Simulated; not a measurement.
# Sn2BrF: one candidate of a structure search, part 2 of 3

Where does this trial cell of Sn2BrF go when cell and atoms are let free?

DFT PBE, scalar-relativistic, plane waves, PAW.

## Step 4: Another rough relaxation

The end of the coarse run is made exact in the group found at a tolerance of 0.06 Å and reduced to its primitive cell.

The input, input.yaml:

```yaml
crystal:
  lattice:
    - [-2.2536317591, 2.2536317591, 5.1099400845]
    - [2.2536317591, -2.2536317591, 5.1099400845]
    - [2.2536317591, 2.2536317591, -5.1099400845]
  atoms:
    - { symbol: Sn, position: [0.7157967274, 0.7157967274, 0.0] }
    - { symbol: Sn, position: [0.2842032726, 0.2842032726, 0.0] }
    - { symbol: Br, position: [0.0, 0.0, 0.0] }
    - { symbol: F, position: [0.5, 0.5, 0.0] }
basis:
  ecutwfc: 420
kpoints:
  mp_grid: { grid: [6, 6, 6] }
hamiltonian:
  xc: pbe
scf:
  occupations: { method: gaussian, width: 0.1 }
  lower_state_search: "off"
output:
  forces: true
  stress: true
  eigenvalues: true
relax:
  adjacent_minimum: "off"
  f_tol: 0.04
  max_steps: 70
  cell: { stress_tol: 0.4 }
```

Run with:

```
$ dft run input.yaml --threads 1 --pin off --max-ram 2560MiB --backend cpu --events-out ev --progress --plain --runs-dir out
```

What it wrote, shortened:

```text
Warning: RAYON_NUM_THREADS=1 ignored (pool sized by the plan → 1); use --threads N
[...]
Pseudopotentials: kind: paw
Pseudopotential: Sn, paw, valence charge 14, recommended cutoff 420 eV (normal), Sn.paw
Pseudopotential: Br, paw, valence charge 7, recommended cutoff 420 eV (normal), Br.paw
Pseudopotential: F, paw, valence charge 7, recommended cutoff 420 eV (normal), F.paw
Functional definition: PBE
[...]
Crystal: 4 atoms, lattice volume = 103.811 Å³
[...]
  cell:  # Å, volume = 103.8106 Å³
    - [-2.2536317591, 2.2536317591, 5.1099400845]
    - [2.2536317591, -2.2536317591, 5.1099400845]
    - [2.2536317591, 2.2536317591, -5.1099400845]
  atoms:
    - { symbol: Sn, position: [0.7157967274, 0.7157967274, 0.0] }
    - { symbol: Sn, position: [0.2842032726, 0.2842032726, 0.0] }
    - { symbol: Br, position: [0.0, 0.0, 0.0] }
    - { symbol: F, position: [0.49999999999999994, 0.49999999999999994, 0.0] }
```

Run time: 11 s. Hardware: 1 thread of Intel Xeon Platinum 8259CL at 2.50GHz (Skylake/Cascade Lake), shared host; peak memory 0.51 GiB.

Relaxation path:

| step | E - E(step 1) (eV/cell) | largest force component (eV/Å) | pressure (GPa) | volume (Å³) |
| --- | --- | --- | --- | --- |
| 1 | 0.0000 | 0.0046 | 0.03 | 103.81 |
| 2 | 0.0000 | 0.0045 | 0.03 | 103.81 |

Step 1 is the start. Step 2 repeats the geometry before it on a plane-wave basis chosen anew for that cell, so its energy need not be comparable with the rows above.

Lengths and angles in the start's conventional setting:

|  | before | after | change |
| --- | --- | --- | --- |
| a (Å) | 4.507 | 4.507 | 0.0 % |
| b (Å) | 4.507 | 4.507 | 0.0 % |
| c (Å) | 10.220 | 10.220 | 0.0 % |
| volume (Å³/atom) | 25.95 | 25.95 | 0.0 % |
| shortest distance (Å) | 2.205 | 2.205 | 0.0 % |
| space group (0.01 Å) | I4/mmm | I4/mmm | same |

Forces and stress were held to the start's 16 operations: a distortion of lower symmetry was not tested.

## Step 5: Relaxation on the finer mesh

The end of the coarse run is made exact in the group found at a tolerance of 0.06 Å and reduced to its primitive cell.

Edit input.yaml of step 4 so:

```diff
@@ -13,3 +13,3 @@
 kpoints:
-  mp_grid: { grid: [6, 6, 6] }
+  mp_grid: { grid: [14, 14, 14] }
 hamiltonian:
@@ -18,3 +18,2 @@
   occupations: { method: gaussian, width: 0.1 }
-  lower_state_search: "off"
 output:
@@ -25,4 +24,4 @@
   adjacent_minimum: "off"
-  f_tol: 0.04
-  max_steps: 70
-  cell: { stress_tol: 0.4 }
+  f_tol: 0.01
+  max_steps: 80
+  cell: { stress_tol: 0.05 }
```

Run with:

```
$ dft run input.yaml --threads 1 --pin off --max-ram 2560MiB --backend cpu --events-out ev --progress --plain --runs-dir out
```

What it wrote:

```text
Warning: RAYON_NUM_THREADS=1 ignored (pool sized by the plan → 1); use --threads N
Engine: dft, x86_64-unknown-linux-gnu
Pseudopotentials: kind: paw
Pseudopotential: Sn, paw, valence charge 14, recommended cutoff 420 eV (normal), Sn.paw
Pseudopotential: Br, paw, valence charge 7, recommended cutoff 420 eV (normal), Br.paw
Pseudopotential: F, paw, valence charge 7, recommended cutoff 420 eV (normal), F.paw
Functional definition: PBE
  parameter kappa = 0.804
  parameter beta = 0.06672455060314922
  exchange = pbe_x(kappa = kappa, mu = beta*pi^2/3)
  correlation = pbe_c(beta = beta)
Crystal: 4 atoms, lattice volume = 103.811 Å³
Basis set: ecut = 420 eV, 1993 PW (Γ), exchange–correlation on 90×90×90 points (8 copies of the dense FFT grid, shifted against one another)
Bands: 26, of which v1, the nominal top of the filled ones, is band 21 counted from 1 (20 counted from 0)
Symmetry: 16 space group operations
Space group: I4/mmm (ITA 139), of the structure as read, at distance tolerance 4.7e-5 Å
k-points: 244 of 2744
Non-local potential: Sn, projectors of the file, l = 0: 2, l = 1: 2, l = 2: 2, l = 3: 2
Non-local potential: Br, projectors of the file, l = 0: 2, l = 1: 2, l = 2: 2
Non-local potential: F, projectors of the file, l = 0: 2, l = 1: 2, l = 2: 1
PAW form: soft (Blöchl's): semilocal exchange-correlation on the pseudo side does not see the compensation charge
PAW one-centre angular grid: Sn, 590 points (default); XC on 64 Gauss nodes
PAW one-centre angular grid: Br, 110 points (default); XC on 64 Gauss nodes
PAW one-centre angular grid: F, 110 points (default); XC on 64 Gauss nodes
Initial density: superposition of atomic densities (neutral atoms: chi_scale 0, normalization atom), corrected by the library's trained network
Initial wavefunctions: pseudopotential atomic-orbital guess
Functional: x = pbe(κ = 0.804, μ = 0.2195149727645171), c = pbe(β = 0.06672455060314922)
SCF iter   1: F=—  HF=-15640.610268 eV  |F-HF|=—  |Δ(HF+E_count)|=         —  Δρ=2.24e-3  dr2=5.39e-3  ethr=1.77e-3  ⟨swp⟩=6.6  Hψ=30244  notcnv=0
preconditioner: auto → LDOS  [metal: Δε(μ)=0.015 eV  Ē_g=17.149 eV  σ=0.100 eV  W_gap=0.08  n_scr=30 (ndim 8)  ℏωp=23.6 eV  f_vac=0.031  D(μ)=1.55/eV (n_scr^D=10)  β→1.0]
SCF iter   2: F=—  HF=-15640.612140 eV  |F-HF|=—  |Δ(HF+E_count)|=   1.87e-3  Δρ=2.69e-3  dr2=6.20e-3  ethr=1.28e-5  ⟨swp⟩=2.2  Hψ=13841  notcnv=0  defer=13
SCF iter   3: F=—  HF=-15640.610641 eV  |F-HF|=—  |Δ(HF+E_count)|=   1.50e-3  Δρ=6.66e-4  dr2=2.99e-4  ethr=1.28e-5  ⟨swp⟩=2.0  Hψ=11170  notcnv=0  defer=13
SCF iter   4: F=—  HF=-15640.610614 eV  |F-HF|=—  |Δ(HF+E_count)|=   2.63e-5  Δρ=2.17e-4  dr2=4.41e-5  ethr=7.11e-7  ⟨swp⟩=2.1  Hψ=11151  notcnv=0  defer=13
SCF iter   5: F=—  HF=-15640.610658 eV  |F-HF|=—  |Δ(HF+E_count)|=   4.35e-5  Δρ=4.32e-5  dr2=1.84e-6  ethr=1.05e-7  ⟨swp⟩=2.0  Hψ=11226  notcnv=0  defer=13
SCF iter   6: F=—  HF=-15640.610658 eV  |F-HF|=—  |Δ(HF+E_count)|=   3.50e-7  Δρ=1.35e-5  dr2=1.76e-7  ethr=4.38e-9  ⟨swp⟩=2.1  Hψ=11110  notcnv=0  defer=13
SCF iter   7: F=-15640.610658 eV  HF=-15640.610658 eV  |F-HF|=2.44e-9  |Δ(HF+E_count)|=   3.72e-8  Δρ=2.34e-6  dr2=6.25e-9  ethr=2.38e-10  ⟨swp⟩=7.8  Hψ=29495  notcnv=0
SCF 1 converged in 7 iterations: F = -15640.610658 eV  dr2 = 6.25e-9
relax step   1: F+E_penalty+E_count = -15640.61065807 eV  Δ(F+E_penalty+E_count) = +0.000e0 eV  max|allowed force component| = 1.389e-2 eV/Å  Δτ_max = 0.0000 Å  P = +0.056 GPa  Ω = 103.811 Å³  (7 SCF iters, dr2 threshold 1.00e-7 eV, accepted)
Crystal: 4 atoms, lattice volume = 104.715 Å³
Basis set: ecut = 420 eV, 2033 PW (Γ), exchange–correlation on 90×90×90 points (8 copies of the dense FFT grid, shifted against one another)
Initial density: handed on by an earlier stage of this run
Initial wavefunctions: those handed on with the density
iter 1 solved again at ethr=2.79e-6 eV; its pass at ethr=3.10e-3 eV (dr2=1.17e-3 eV) is discarded
SCF iter   1: F=—  HF=-15640.611044 eV  |F-HF|=—  |Δ(HF+E_count)|=         —  Δρ=9.38e-4  dr2=1.14e-3  ethr=2.79e-6  ⟨swp⟩=2.7  Hψ=36246  notcnv=0
preconditioner: auto → LDOS  [metal: Δε(μ)=0.009 eV  Ē_g=17.167 eV  σ=0.100 eV  W_gap=0.05  n_scr=30 (ndim 8)  ℏωp=23.5 eV  f_vac=0.030  D(μ)=1.57/eV (n_scr^D=10)  β→1.0]
SCF iter   2: F=—  HF=-15640.610984 eV  |F-HF|=—  |Δ(HF+E_count)|=   6.09e-5  Δρ=1.21e-3  dr2=1.03e-3  ethr=2.72e-6  ⟨swp⟩=2.2  Hψ=11415  notcnv=0
SCF iter   3: F=—  HF=-15640.610742 eV  |F-HF|=—  |Δ(HF+E_count)|=   2.42e-4  Δρ=1.82e-4  dr2=3.44e-5  ethr=2.45e-6  ⟨swp⟩=2.0  Hψ=11143  notcnv=0
SCF iter   4: F=—  HF=-15640.610795 eV  |F-HF|=—  |Δ(HF+E_count)|=   5.30e-5  Δρ=2.51e-5  dr2=1.33e-6  ethr=8.18e-8  ⟨swp⟩=2.0  Hψ=7841  notcnv=0
SCF iter   5: F=-15640.610795 eV  HF=-15640.610795 eV  |F-HF|=6.39e-8  |Δ(HF+E_count)|=   2.34e-7  Δρ=9.12e-6  dr2=9.30e-8  ethr=6.81e-10  ⟨swp⟩=7.5  Hψ=32143  notcnv=0
SCF 2 converged in 5 iterations: F = -15640.610795 eV  dr2 = 9.30e-8
relax step   2: F+E_penalty+E_count = -15640.61079495 eV  Δ(F+E_penalty+E_count) = -1.369e-4 eV  max|allowed force component| = 2.724e-2 eV/Å  Δτ_max = 0.0046 Å  P = -0.029 GPa  Ω = 104.715 Å³  energy of the carried Pulay correction = -8.239e-4 eV  (5 SCF iters, dr2 threshold 2.86e-7 eV, accepted)
Crystal: 4 atoms, lattice volume = 104.390 Å³
iter 1 solved again at ethr=3.86e-7 eV; its pass at ethr=3.10e-3 eV (dr2=1.62e-4 eV) is discarded
SCF iter   1: F=—  HF=-15640.611216 eV  |F-HF|=—  |Δ(HF+E_count)|=         —  Δρ=3.23e-4  dr2=1.60e-4  ethr=3.86e-7  ⟨swp⟩=2.5  Hψ=32648  notcnv=0
preconditioner: auto → LDOS  [metal: Δε(μ)=0.011 eV  Ē_g=17.167 eV  σ=0.100 eV  W_gap=0.06  n_scr=30 (ndim 8)  ℏωp=23.6 eV  f_vac=0.028  D(μ)=1.56/eV (n_scr^D=10)  β→1.0]
SCF iter   2: F=—  HF=-15640.611202 eV  |F-HF|=—  |Δ(HF+E_count)|=   1.34e-5  Δρ=3.60e-4  dr2=1.12e-4  ethr=3.80e-7  ⟨swp⟩=2.1  Hψ=11502  notcnv=0
SCF iter   3: F=—  HF=-15640.611173 eV  |F-HF|=—  |Δ(HF+E_count)|=   2.93e-5  Δρ=7.30e-5  dr2=5.98e-6  ethr=2.66e-7  ⟨swp⟩=2.0  Hψ=11192  notcnv=0
SCF iter   4: F=—  HF=-15640.611230 eV  |F-HF|=—  |Δ(HF+E_count)|=   5.69e-5  Δρ=2.21e-5  dr2=5.74e-7  ethr=1.42e-8  ⟨swp⟩=2.1  Hψ=11291  notcnv=0
SCF iter   5: F=-15640.611230 eV  HF=-15640.611230 eV  |F-HF|=4.40e-9  |Δ(HF+E_count)|=   1.57e-7  Δρ=5.74e-6  dr2=2.39e-8  ethr=1.10e-10  ⟨swp⟩=4.8  Hψ=31880  notcnv=0
SCF 3 converged in 5 iterations: F = -15640.611230 eV  dr2 = 2.39e-8
relax step   3: F+E_penalty+E_count = -15640.61122967 eV  Δ(F+E_penalty+E_count) = -4.347e-4 eV  max|allowed force component| = 9.495e-3 eV/Å  Δτ_max = 0.0024 Å  P = +0.041 GPa  Ω = 104.390 Å³  energy of the carried Pulay correction = -5.287e-4 eV  (5 SCF iters, dr2 threshold 4.64e-8 eV, accepted)
Crystal: 4 atoms, lattice volume = 104.590 Å³
iter 1 solved again at ethr=2.69e-7 eV; its pass at ethr=3.10e-3 eV (dr2=1.13e-4 eV) is discarded
SCF iter   1: F=—  HF=-15640.610996 eV  |F-HF|=—  |Δ(HF+E_count)|=         —  Δρ=2.27e-4  dr2=1.16e-4  ethr=2.69e-7  ⟨swp⟩=2.3  Hψ=32893  notcnv=0
preconditioner: auto → LDOS  [metal: Δε(μ)=0.003 eV  Ē_g=17.160 eV  σ=0.100 eV  W_gap=0.01  n_scr=30 (ndim 8)  ℏωp=23.5 eV  f_vac=0.030  D(μ)=1.56/eV (n_scr^D=10)  β→1.0]
SCF iter   2: F=—  HF=-15640.610978 eV  |F-HF|=—  |Δ(HF+E_count)|=   1.83e-5  Δρ=3.17e-4  dr2=8.00e-5  ethr=2.69e-7  ⟨swp⟩=2.1  Hψ=11496  notcnv=0
SCF iter   3: F=—  HF=-15640.610966 eV  |F-HF|=—  |Δ(HF+E_count)|=   1.19e-5  Δρ=9.85e-5  dr2=6.93e-6  ethr=1.90e-7  ⟨swp⟩=2.0  Hψ=11218  notcnv=0
SCF iter   4: F=—  HF=-15640.611016 eV  |F-HF|=—  |Δ(HF+E_count)|=   5.07e-5  Δρ=1.24e-5  dr2=2.35e-7  ethr=1.65e-8  ⟨swp⟩=2.0  Hψ=10920  notcnv=0
SCF iter   5: F=-15640.611016 eV  HF=-15640.611016 eV  |F-HF|=4.38e-9  |Δ(HF+E_count)|=   2.85e-8  Δρ=3.93e-6  dr2=1.40e-8  ethr=6.64e-11  ⟨swp⟩=4.0  Hψ=28441  notcnv=0
SCF 4 converged in 5 iterations: F = -15640.611016 eV  dr2 = 1.40e-8
relax step   4: F+E_penalty+E_count = -15640.61101629 eV  Δ(F+E_penalty+E_count) = +2.134e-4 eV  max|allowed force component| = 1.420e-2 eV/Å  Δτ_max = 0.0023 Å  P = -0.069 GPa  Ω = 104.590 Å³  energy of the carried Pulay correction = -7.106e-4 eV  (5 SCF iters, dr2 threshold 2.79e-8 eV, rejected (line search))
Crystal: 4 atoms, lattice volume = 104.461 Å³
iter 1 solved again at ethr=1.07e-7 eV; its pass at ethr=3.10e-3 eV (dr2=4.49e-5 eV) is discarded
SCF iter   1: F=—  HF=-15640.611141 eV  |F-HF|=—  |Δ(HF+E_count)|=         —  Δρ=1.42e-4  dr2=4.57e-5  ethr=1.07e-7  ⟨swp⟩=2.5  Hψ=33435  notcnv=0
preconditioner: auto → LDOS  [metal: Δε(μ)=0.009 eV  Ē_g=17.165 eV  σ=0.100 eV  W_gap=0.05  n_scr=30 (ndim 8)  ℏωp=23.5 eV  f_vac=0.029  D(μ)=1.56/eV (n_scr^D=10)  β→1.0]
SCF iter   2: F=—  HF=-15640.611142 eV  |F-HF|=—  |Δ(HF+E_count)|=   1.20e-6  Δρ=1.99e-4  dr2=3.16e-5  ethr=1.07e-7  ⟨swp⟩=2.1  Hψ=11496  notcnv=0
SCF iter   3: F=—  HF=-15640.611133 eV  |F-HF|=—  |Δ(HF+E_count)|=   9.48e-6  Δρ=6.03e-5  dr2=2.63e-6  ethr=7.52e-8  ⟨swp⟩=2.0  Hψ=11218  notcnv=0
SCF iter   4: F=—  HF=-15640.611185 eV  |F-HF|=—  |Δ(HF+E_count)|=   5.23e-5  Δρ=7.56e-6  dr2=9.07e-8  ethr=6.26e-9  ⟨swp⟩=2.0  Hψ=10927  notcnv=0
SCF iter   5: F=—  HF=-15640.611185 eV  |F-HF|=—  |Δ(HF+E_count)|=   1.10e-8  Δρ=2.51e-6  dr2=5.65e-9  ethr=2.16e-10  ⟨swp⟩=3.0  Hψ=11460  notcnv=0
SCF iter   6: F=—  HF=-15640.611185 eV  |F-HF|=—  |Δ(HF+E_count)|=  4.46e-10  Δρ=5.86e-7  dr2=3.98e-10  ethr=1.35e-11  ⟨swp⟩=2.0  Hψ=10945  notcnv=0
SCF iter   7: F=-15640.611185 eV  HF=-15640.611185 eV  |F-HF|=1.64e-11  |Δ(HF+E_count)|=  8.19e-11  Δρ=1.85e-7  dr2=3.09e-11  ethr=1.00e-12  ⟨swp⟩=5.7  Hψ=25304  notcnv=0
SCF 5 converged in 7 iterations: F = -15640.611185 eV  dr2 = 3.09e-11
relax step   5: F+E_penalty+E_count = -15640.61118501 eV  Δ(F+E_penalty+E_count) = +4.466e-5 eV  max|allowed force component| = 3.393e-5 eV/Å  Δτ_max = 0.0009 Å  P = -0.000 GPa  Ω = 104.461 Å³  energy of the carried Pulay correction = -5.937e-4 eV  (7 SCF iters, accepted)
Initial wavefunctions: pseudopotential atomic-orbital guess (no wavefunctions were taken with the density)
iter 1 solved again at ethr=6.34e-8 eV; its pass at ethr=3.10e-3 eV (dr2=2.66e-5 eV) is discarded
SCF iter   1: F=—  HF=-15640.611769 eV  |F-HF|=—  |Δ(HF+E_count)|=         —  Δρ=3.95e-5  dr2=2.30e-7  ethr=6.34e-8  ⟨swp⟩=4.4  Hψ=51346  notcnv=0
preconditioner: auto → LDOS  [metal: Δε(μ)=0.001 eV  Ē_g=17.165 eV  σ=0.100 eV  W_gap=0.01  n_scr=30 (ndim 8)  ℏωp=23.5 eV  f_vac=0.029  D(μ)=1.56/eV (n_scr^D=10)  β→1.0]
SCF iter   2: F=—  HF=-15640.611828 eV  |F-HF|=—  |Δ(HF+E_count)|=   5.96e-5  Δρ=2.20e-5  dr2=2.84e-7  ethr=5.46e-10  ⟨swp⟩=2.4  Hψ=11629  notcnv=0
SCF iter   3: F=—  HF=-15640.611828 eV  |F-HF|=—  |Δ(HF+E_count)|=   6.97e-8  Δρ=6.88e-6  dr2=2.73e-8  ethr=5.46e-10  ⟨swp⟩=2.0  Hψ=11233  notcnv=0
SCF iter   4: F=—  HF=-15640.611828 eV  |F-HF|=—  |Δ(HF+E_count)|=   2.60e-9  Δρ=1.23e-6  dr2=8.94e-10  ethr=6.51e-11  ⟨swp⟩=2.0  Hψ=10899  notcnv=0
SCF iter   5: F=-15640.611828 eV  HF=-15640.611828 eV  |F-HF|=1.46e-11  |Δ(HF+E_count)|=  1.82e-11  Δρ=1.68e-7  dr2=1.62e-11  ethr=1.00e-12  ⟨swp⟩=5.1  Hψ=30866  notcnv=0
SCF 6 converged in 5 iterations: F = -15640.611828 eV  dr2 = 1.62e-11
relax step   6: F+E_penalty+E_count = -15640.61182821 eV  Δ(F+E_penalty+E_count) = -6.432e-4 eV  max|allowed force component| = 1.862e-5 eV/Å  Δτ_max = 0.0000 Å  P = +0.011 GPa  Ω = 104.461 Å³  stress off target by 1.69e-2 GPa  SCF on the basis re-selected at this cell (its energy is not comparable with the rows above)  (5 SCF iters)
basis re-selected at this cell: Δ(F+E_penalty+E_count) = -6.432e-4 eV, ΔP = +0.011 GPa vs the last step (what re-selecting the basis moved, of the pressure what is left beyond the Pulay correction that the steps carried, after the strain that the cell walked since its last selection, with what the two solves' SCF thresholds leave and, on support functions, any second-order correction that the steps lacked; it is no measure of the basis error at this ecutwfc). This SCF's stress stands 1.69e-2 GPa from its target on what of the cell is left free (relax.cell.stress_tol is 5.00e-2 GPa) and its largest allowed force component is 1.86e-5 eV/Å (relax.f_tol is 1.00e-2 eV/Å): within both
SCF converged after 5 iterations
Free energy (F): -15640.611828 eV
Harris-Foulkes:  -15640.611828 eV  (|F-HF|=1.46e-11)
Internal energy: -15640.604043 eV  (E = F + TS)
E sigma→0 (E₀):  -15640.607936 eV
Entropy (-TS):   -0.007785 eV (-1.946 meV/atom)
Fermi energy:    6.273613 eV
--- Per-component energies (eV) ---
  E_band       = -309.267502
  E_kinetic    = 708.697272
  E_local      = -3041.020488  (includes V_loc(G=0)·N_el)
  E_nonlocal   = 78.478593
  E_hartree    = 1561.372171
  E_xc         = -1108.169475
  E_vxc        = -395.755265  (∫ρ·V_xc dr)
  E_paw        = -10716.312550  (= ΣΔE_a)
  E_vpaw       = -782.413830  (= ΣTr[D̂ρ^β])
  E_aug_tail   = 0.002047  (compensation charges beyond the density's cutoff)
  E_ewald      = -3123.651613
  E_smearing   = -0.007785  (= −TS)
  E_closure    = -0.000000  (closes the sum)
  Σ components = -15640.611828   (vs F -15640.611828, Δ=0.00e0)
--- Forces (eV/Å), atoms counted from 1 ---
  atom   1  Sn     0.00000000    -0.00000000    -0.00001862
  atom   2  Sn     0.00000000     0.00000000     0.00001862
  atom   3  Br     0.00000000     0.00000000     0.00000000
  atom   4  F      0.00000000     0.00000000     0.00000000
  max |Σ_I F_I| component: 3.47e-18 eV/Å
--- Stress (GPa, compression-positive) ---
        0.016925       0.000000      -0.000000
        0.000000       0.016925      -0.000000
        0.000000       0.000000      -0.001530
  P = ⅓ Tr σ = 0.0108 GPa (0.108 kbar)
--- Band table (eV; the first three rows and the last of 244) ---
  k-point 0: bands = ["-17.0242", "-15.2857", "-15.2120", "-15.1818", "-15.1765", "-15.1765", "-15.1505", "-15.1505", "-15.0972", "-15.0335", "-14.9336", "-8.0600", "-1.6835", "-0.7355", "1.7270", "1.9509", "1.9509", "4.7072", "4.7072", "5.6080", "5.6080", "5.6520", "10.0597", "10.7488", "11.3633", "11.9977"]
  k-point 1: bands = ["-17.0237", "-15.2816", "-15.2089", "-15.1866", "-15.1768", "-15.1740", "-15.1502", "-15.1501", "-15.0994", "-15.0383", "-14.9313", "-8.0554", "-1.6228", "-0.7561", "1.6323", "1.9371", "1.9837", "4.6148", "4.6911", "5.2140", "5.4457", "6.3439", "10.0755", "11.0487", "11.1749", "11.3558"]
  k-point 2: bands = ["-17.0221", "-15.2698", "-15.2001", "-15.1990", "-15.1778", "-15.1676", "-15.1500", "-15.1495", "-15.1058", "-15.0519", "-14.9246", "-8.0417", "-1.4410", "-0.8245", "1.4284", "1.8979", "2.0539", "4.4018", "4.6498", "5.0199", "5.0552", "7.3426", "9.5720", "10.2560", "11.3511", "11.8524"]
  k-point 243: bands = ["-17.0143", "-15.2856", "-15.2440", "-15.2122", "-15.1732", "-15.1732", "-15.1532", "-15.1532", "-15.0971", "-15.0336", "-14.8796", "-7.9724", "-3.0878", "0.9198", "1.7828", "1.7828", "3.0013", "4.4010", "4.4010", "4.7196", "6.7209", "6.7209", "7.3121", "10.1254", "11.7051", "11.7051"]
--- Relaxed structure (5 steps of the walk, 4 accepted, 1 SCFs on fresh bases) ---
  F+E_penalty+E_count = -15640.61182821 eV   max|allowed force component| = 1.862e-5 eV/Å   (the final SCF, on the basis selected at the relaxed cell)
  cell:  # Å, volume = 104.4613 Å³
    - [-2.2635888686225405, 2.2635888686225405, 5.096832791936292]
    - [2.2635888686225405, -2.2635888686225405, 5.096832791936292]
    - [2.2635888686225405, 2.2635888686225405, -5.096832791936292]
  atoms:
    - { symbol: Sn, position: [0.7165744103999805, 0.7165744103999805, -1.1615203091520726e-34] }
    - { symbol: Sn, position: [0.2834255896000195, 0.2834255896000195, -5.559580159365079e-35] }
    - { symbol: Br, position: [2.121751242787013e-20, 2.1217512427870153e-20, 5.17427211125829e-35] }
    - { symbol: F, position: [0.49999999999999994, 0.49999999999999994, 5.0931257015635116e-36] }
```

Wall time 3.6 min (1 thread of Intel Xeon Platinum 8259CL at 2.50GHz (Skylake/Cascade Lake), shared host); peak memory 0.87 GiB.

Relaxation path:

```
step  energy from step 1 (eV/cell)  largest force component (eV/Å)  pressure (GPa)  volume (Å³)
   1                        0.0000                          0.0139            0.06       103.81
   2                       -0.0001                          0.0272           -0.03       104.71
   3                       -0.0006                          0.0095            0.04       104.39
   4                       -0.0004                          0.0142           -0.07       104.59
   5                       -0.0005                          0.0000            0.00       104.46
   6                       -0.0012                          0.0000            0.01       104.46
```

Step 1 is the start. Step 6 repeats the geometry before it on a plane-wave basis chosen anew for that cell, so its energy need not be comparable with the rows above. Step 4 was tried and not accepted.

Lengths and angles in the start's conventional setting:

|  | before | after | change |
| --- | --- | --- | --- |
| a (Å) | 4.507 | 4.527 | +0.4 % |
| b (Å) | 4.507 | 4.527 | +0.4 % |
| c (Å) | 10.220 | 10.194 | -0.3 % |
| volume (Å³/atom) | 25.95 | 26.12 | +0.6 % |
| shortest distance (Å) | 2.205 | 2.208 | +0.1 % |
| space group (0.01 Å) | I4/mmm | I4/mmm | same |

Forces and stress were held to the start's 16 operations: a distortion of lower symmetry was not tested.

## Step 6: Changed: mp_grid.shift [0.5, 0.5, 0.5], chi_scale 0.0

The input, input.yaml:

```yaml
crystal:
  lattice:
    - [-2.2635888686, 2.2635888686, 5.0968327919]
    - [2.2635888686, -2.2635888686, 5.0968327919]
    - [2.2635888686, 2.2635888686, -5.0968327919]
  atoms:
    - { symbol: Sn, position: [0.7165744104, 0.7165744104, 0.0] }
    - { symbol: Sn, position: [0.2834255896, 0.2834255896, 0.0] }
    - { symbol: Br, position: [0.0, 0.0, 0.0] }
    - { symbol: F, position: [0.5, 0.5, 0.0] }
basis:
  ecutwfc: 420
kpoints:
  mp_grid: { grid: [14, 14, 14], shift: [0.5, 0.5, 0.5] }
hamiltonian:
  xc: pbe
scf:
  occupations: { method: gaussian, width: 0.1 }
  initial_density: { chi_scale: 0.0 }
output:
  forces: true
  eigenvalues: true
  stress: true
```

Run with:

```
$ dft run input.yaml --threads 1 --pin off --max-ram 2560MiB --backend cpu --events-out ev --progress --plain --runs-dir out
```

What it wrote, shortened:

```text
Warning: RAYON_NUM_THREADS=1 ignored (pool sized by the plan → 1); use --threads N
[...]
Pseudopotentials: kind: paw
Pseudopotential: Sn, paw, valence charge 14, recommended cutoff 420 eV (normal), Sn.paw
Pseudopotential: Br, paw, valence charge 7, recommended cutoff 420 eV (normal), Br.paw
Pseudopotential: F, paw, valence charge 7, recommended cutoff 420 eV (normal), F.paw
Functional definition: PBE
[...]
Crystal: 4 atoms, lattice volume = 104.461 Å³
[...]
  atom   1  Sn    -0.00000000    -0.00000000    -0.00058820
  atom   2  Sn    -0.00000000    -0.00000000     0.00058820
  atom   3  Br     0.00000000     0.00000000     0.00000000
  atom   4  F      0.00000000     0.00000000    -0.00000000
[...]
--- Stress (GPa, compression-positive) ---
        0.017514       0.000000      -0.000000
        0.000000       0.017514       0.000000
       -0.000000      -0.000000      -0.000489
  P = ⅓ Tr σ = 0.0115 GPa (0.115 kbar)
--- Band table (eV; the first three rows and the last of 240) ---
[... band rows left out ...]
[...]
```

Wall time 38 s (1 thread of Intel Xeon Platinum 8259CL at 2.50GHz (Skylake/Cascade Lake), shared host); peak memory 0.79 GiB.

| run | ending | energy change | pressure (GPa) | gap (eV) | force (eV/Å) | cycles | time |
| --- | --- | --- | --- | --- | --- | --- | --- |
| step 5 | converged | 0 | 0.0 | 0.00 | 0.00 | - | 3.6 min |
| variant | converged | 0.0 meV/atom | 0.0 | 0.00 | 0.00 | 10 | 38 s |

Changing the k-point mesh and start leaves the energy as it was (0.0 meV/atom).

(Part 2 of 3 ends here.)
